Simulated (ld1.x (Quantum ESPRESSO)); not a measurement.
**Pseudopotential generation for tin: ultrasoft, PBE**

Do these settings give a usable potential? It is generated, then checked for transferability, scattering, ghosts and hardness.

Program: ld1.x (Quantum ESPRESSO) 7.5. Reference atom: PBE, scalar-relativistic, spherical and spin-unpolarised. All values are calculated.

### Step 1. The atom and the settings

The settings as typed:

- element: tin (Sn, Z = 50)
- type: ultrasoft
- frozen core: [Ar] 3d10
- valence charge: 22
- reference configuration: 4s2 4p6 4d10 5s2 5p2
- partial waves: 4s (bound): rcut 1.05, rcutus 1.10 bohr; 5s (bound): rcut 1.05, rcutus 1.10 bohr; 4p (bound): rcut 1.15, rcutus 1.35 bohr; 5p (bound): rcut 1.15, rcutus 1.35 bohr; 4d (bound): rcut 1.20, rcutus 1.55 bohr; 4d channel at -0.8 Ry: rcut 1.20, rcutus 1.55 bohr; 4f channel at -0.05 Ry: rcut 1.50, rcutus 1.60 bohr; 4f channel at 2.65 Ry: rcut 1.50, rcutus 1.60 bohr
- local potential: all-electron potential smoothed inside 1.25 bohr (lloc = -2)
- core correction: Bessel-smoothed model core, default radius (core density twice the valence density)
- augmentation charge: built from norm-conserving waves at rcut, not smoothed further

An earlier all-electron run gives the scale for the radii.

All-electron outer shells of the reference configuration (PBE, scalar-relativistic, ld1.x):

| shell | level (eV) | outermost node (bohr) | outermost maximum (bohr) |
| --- | --- | --- | --- |
| 3p | -698.81 | 0.14 | 0.30 |
| 3d | -473.43 | – | 0.25 |
| 4s | -133.93 | 0.40 | 0.74 |
| 4p | -89.70 | 0.41 | 0.79 |
| 4d | -25.84 | 0.39 | 0.88 |
| 5s | -10.55 | 0.98 | 2.01 |
| 5p | -3.69 | 1.09 | 2.55 |

### Step 2. The generation run

Sn.in reads:

```
 &input
   title='Sn', zed=50., rel=1, dft='PBE', iswitch=3,
   config='[Kr] 4d10 4f-2 5s2 5p2',
   nld=4, rlderiv=1.75, eminld=-12.0, emaxld=5.0, deld=0.04
 /
 &inputp
   pseudotype=3, tm=.true., lloc=-2, rcloc=1.25,
   nlcc=.true., new_core_ps=.true.,
   file_pseudopw='Sn.UPF', file_wfcaegen='ae.wfc', file_wfcncgen='nc.wfc', file_beta='beta', file_chi='chi', file_wfcusgen='us.wfc'
 /
8
4S  1  0   2.00   0.00  1.05  1.10  0.0
5S  2  0   2.00   0.00  1.05  1.10  0.0
4P  2  1   6.00   0.00  1.15  1.35  0.0
5P  3  1   2.00   0.00  1.15  1.35  0.0
4D  3  2  10.00   0.00  1.20  1.55  0.0
4D  3  2   0.00  -0.80  1.20  1.55  0.0
4F  4  3  -2.00  -0.05  1.50  1.60  0.0
4F  4  3  -2.00   2.65  1.50  1.60  0.0
 &test
   configts(1)='4s2 4p6 4d10 5s2 5p2'
 /
```

Launch:

```console
ld1.x < Sn.in > Sn.out
```

Output in Sn.out (without the banner and most projector matrices):

```text
     Program LD1 v.7.5
     --------------------------- All-electron run ----------------------------

     Sn
     scalar relativistic calculation

     atomic number is 50.00
     dft =PBE   lsd =0 sic =0 latt =0  beta=0.20 tr2=1.0E-14
     Exchange-correlation= PBE
                           (   1   4   3   4   0   0   0)
     mesh =1243 r(mesh) = 100.78374 a.u. xmin = -7.00 dx = 0.01250
     1 Ry =  13.60569312 eV, c = 137.03599908

     n l     nl                  e(Ry)          e(Ha)          e(eV)
     1 0     1S 1( 2.00)     -2132.5094     -1066.2547    -29014.2686
     2 0     2S 1( 2.00)      -321.9321      -160.9660     -4380.1088
     2 1     2P 1( 6.00)      -288.9932      -144.4966     -3931.9523
     3 0     3S 1( 2.00)       -62.1247       -31.0624      -845.2497
     3 1     3P 1( 6.00)       -51.3616       -25.6808      -698.8107
     4 0     4S 1( 2.00)        -9.8437        -4.9218      -133.9301
     4 1     4P 1( 6.00)        -6.5928        -3.2964       -89.7001
     3 2     3D 1(10.00)       -34.7961       -17.3980      -473.4246
     4 2     4D 1(10.00)        -1.8991        -0.9496       -25.8391
     5 0     5S 1( 2.00)        -0.7753        -0.3877       -10.5488
     5 1     5P 1( 2.00)        -0.2715        -0.1358        -3.6941

     final scf error:  8.2E-15 reached in  31 iterations

     Etot =  -12354.410875 Ry,   -6177.205437 Ha, -168090.323077 eV

     Ekin =   12899.149735 Ry,    6449.574868 Ha,  175501.872843 eV
     Encl =  -29875.374000 Ry,  -14937.687000 Ha, -406475.170578 eV
     Eh   =    4951.344976 Ry,    2475.672488 Ha,   67366.480290 eV
     Exc  =    -329.531586 Ry,    -164.765793 Ha,   -4483.505633 eV

     normalization and overlap integrals

     s(1S/1S) =  1.000000  <r> =   0.0291  <r2> =    0.0011  r(max) =   0.0188
     s(2S/2S) =  1.000000  <r> =   0.1255  <r2> =    0.0186  r(max) =   0.1054
     s(2P/2P) =  1.000000  <r> =   0.1096  <r2> =    0.0147  r(max) =   0.0853
     s(3S/3S) =  1.000000  <r> =   0.3393  <r2> =    0.1317  r(max) =   0.3090
     s(3P/3P) =  1.000000  <r> =   0.3377  <r2> =    0.1323  r(max) =   0.3013
     s(4S/4S) =  1.000000  <r> =   0.8186  <r2> =    0.7582  r(max) =   0.7412
     s(4P/4P) =  1.000000  <r> =   0.8859  <r2> =    0.8969  r(max) =   0.7890
     s(3D/3D) =  1.000000  <r> =   0.3146  <r2> =    0.1175  r(max) =   0.2498
     s(4D/4D) =  1.000000  <r> =   1.0991  <r2> =    1.4383  r(max) =   0.8829
     s(5S/5S) =  1.000000  <r> =   2.3966  <r2> =    6.5684  r(max) =   2.0147
     s(5P/5P) =  1.000000  <r> =   3.2510  <r2> =   12.4120  r(max) =   2.5548

     ------------------------ End of All-electron run ------------------------

     --------------------- Generating US pseudopotential ---------------------

      Generating local potential from pseudized AE potential:
      Matching radius rcloc =   1.2500
      Enforcing V''(0)=0 (lloc=-2)

      Local pseudo, rcloc= 1.237 Estimated cut-off energy=    20.88 Ry

      Computing core charge for nlcc:

       r > 0.53 : true rho core
      Core charge pseudized with two Bessel functions
      Integrated core pseudo-charge :  18.21

      Wfc   4S  rcut= 1.039  Using Troullier-Martins method
      Wfc-us  4S rcutus= 1.092  Estimated cut-off energy=    43.85 Ry

      Wfc   5S  rcut= 1.039  Using Troullier-Martins method
      Wfc-us  5S rcutus= 1.092  Estimated cut-off energy=    79.78 Ry

      Wfc   4P  rcut= 1.148  Using Troullier-Martins method
      Wfc-us  4P rcutus= 1.334  Estimated cut-off energy=    47.70 Ry

      Wfc   5P  rcut= 1.148  Using Troullier-Martins method
      Wfc-us  5P rcutus= 1.334  Estimated cut-off energy=    86.93 Ry

      Wfc   4D  rcut= 1.207  Using Troullier-Martins method
      Wfc-us  4D rcutus= 1.550  Estimated cut-off energy=    49.36 Ry

      Wfc   4D  rcut= 1.207  Using Troullier-Martins method
      Wfc-us  4D rcutus= 1.550  Estimated cut-off energy=    60.64 Ry

      Wfc   4F  rcut= 1.511  Using Troullier-Martins method
      Wfc-us  4F rcutus= 1.589  Estimated cut-off energy=    56.48 Ry

      Wfc   4F  rcut= 1.511  Using Troullier-Martins method
      Wfc-us  4F rcutus= 1.589  Estimated cut-off energy=    60.94 Ry

     ------------------- End of pseudopotential generation -------------------

     [... the all-electron block is printed once more ...]


     Computing logarithmic derivative in   1.74499
     Computing logarithmic derivative in   1.74499
     Computing the partial wave expansion
     R is outside the sphere for l=    0 j= 0.00
     R is outside the sphere for l=    0 j= 0.00
     R is outside the sphere for l=    1 j= 0.00
     R is outside the sphere for l=    1 j= 0.00
     R is outside the sphere for l=    2 j= 0.00
     R is outside the sphere for l=    2 j= 0.00
     R is outside the sphere for l=    3 j= 0.00
     R is outside the sphere for l=    3 j= 0.00

     ---------------------- Testing the pseudopotential ----------------------

     Sn
     scalar relativistic calculation

     atomic number is 50.00   valence charge is 22.00
     dft =PBE   lsd =0 sic =0 latt =0  beta=0.20 tr2=1.0E-14
     mesh =1243 r(mesh) = 100.78374 xmin = -7.00 dx = 0.01250

     n l     nl             e AE (Ry)        e PS (Ry)    De AE-PS (Ry)
     1 0     4S   1( 2.00)       -9.84368      -10.12859        0.28491  !
     2 1     4P   1( 6.00)       -6.59284       -6.86205        0.26922  !
     3 2     4D   1(10.00)       -1.89914       -2.14162        0.24248  !
     2 0     5S   1( 2.00)       -0.77532       -0.68364       -0.09168  !
     3 1     5P   1( 2.00)       -0.27151       -0.26878       -0.00273

     eps = 4.4E-15  iter = 20

     Etot =  -12354.410875 Ry,   -6177.205437 Ha, -168090.323077 eV
     Etotps =  -526.640490 Ry,    -263.320245 Ha,   -7165.308898 eV

     Ekin =     123.121087 Ry,      61.560544 Ha,    1675.147732 eV
     Encl =    -855.523409 Ry,    -427.761705 Ha,  -11639.988969 eV
     Ehrt =     353.177823 Ry,     176.588912 Ha,    4805.229081 eV
     Ecxc =    -138.427152 Ry,     -69.213576 Ha,   -1883.397355 eV
     (Ecc =     -98.307451 Ry,     -49.153726 Ha,   -1337.541017 eV)
     Epseu=      -8.988839 Ry,      -4.494420 Ha,    -122.299387 eV

     ---------------------- End of pseudopotential test ----------------------
```

It took 2.7 s on 1 thread of Neoverse-V2, shared host. This counts the later configuration tests of the new file too.

Partial waves on a coarse radial grid (AE all-electron, PS pseudo):

| r (bohr) | 5p AE | 5p PS | 5s AE | 5s PS |
| --- | --- | --- | --- | --- |
| 0.080 | -0.0966 | -0.0222 | -0.1519 | -0.1380 |
| 0.160 | 0.0716 | -0.0843 | 0.0568 | -0.2652 |
| 0.240 | 0.1597 | -0.1739 | 0.2253 | -0.3718 |
| 0.320 | 0.1079 | -0.2734 | 0.1563 | -0.4503 |
| 0.400 | -0.0087 | -0.3637 | -0.0258 | -0.4961 |
| 0.480 | -0.1248 | -0.4286 | -0.2015 | -0.5075 |
| 0.560 | -0.2080 | -0.4572 | -0.3142 | -0.4855 |
| 0.640 | -0.2494 | -0.4465 | -0.3522 | -0.4337 |
| 0.720 | -0.2520 | -0.4000 | -0.3256 | -0.3569 |
| 0.800 | -0.2242 | -0.3269 | -0.2526 | -0.2609 |
| 0.880 | -0.1750 | -0.2386 | -0.1510 | -0.1517 |
| 0.960 | -0.1124 | -0.1459 | -0.0357 | -0.0354 |
| 1.040 | -0.0430 | -0.0568 | 0.0823 | 0.0824 |
| 1.120 | 0.0286 | 0.0249 | 0.1960 | 0.1960 |
| 1.200 | 0.0992 | 0.0988 | 0.3005 | 0.3005 |
| 1.280 | 0.1666 | 0.1666 | 0.3937 | 0.3937 |
| 1.360 | 0.2295 | 0.2295 | 0.4743 | 0.4743 |
| 1.440 | 0.2871 | 0.2871 | 0.5424 | 0.5424 |
| 1.520 | 0.3392 | 0.3392 | 0.5983 | 0.5983 |
| 1.600 | 0.3856 | 0.3856 | 0.6429 | 0.6429 |
| 1.680 | 0.4266 | 0.4266 | 0.6772 | 0.6772 |
| 1.760 | 0.4623 | 0.4623 | 0.7023 | 0.7023 |
| 1.840 | 0.4931 | 0.4931 | 0.7192 | 0.7192 |
| 1.920 | 0.5193 | 0.5193 | 0.7291 | 0.7291 |
| 2.000 | 0.5412 | 0.5412 | 0.7327 | 0.7327 |
| 2.080 | 0.5592 | 0.5592 | 0.7311 | 0.7311 |

(Continued in part 2 of 2.)
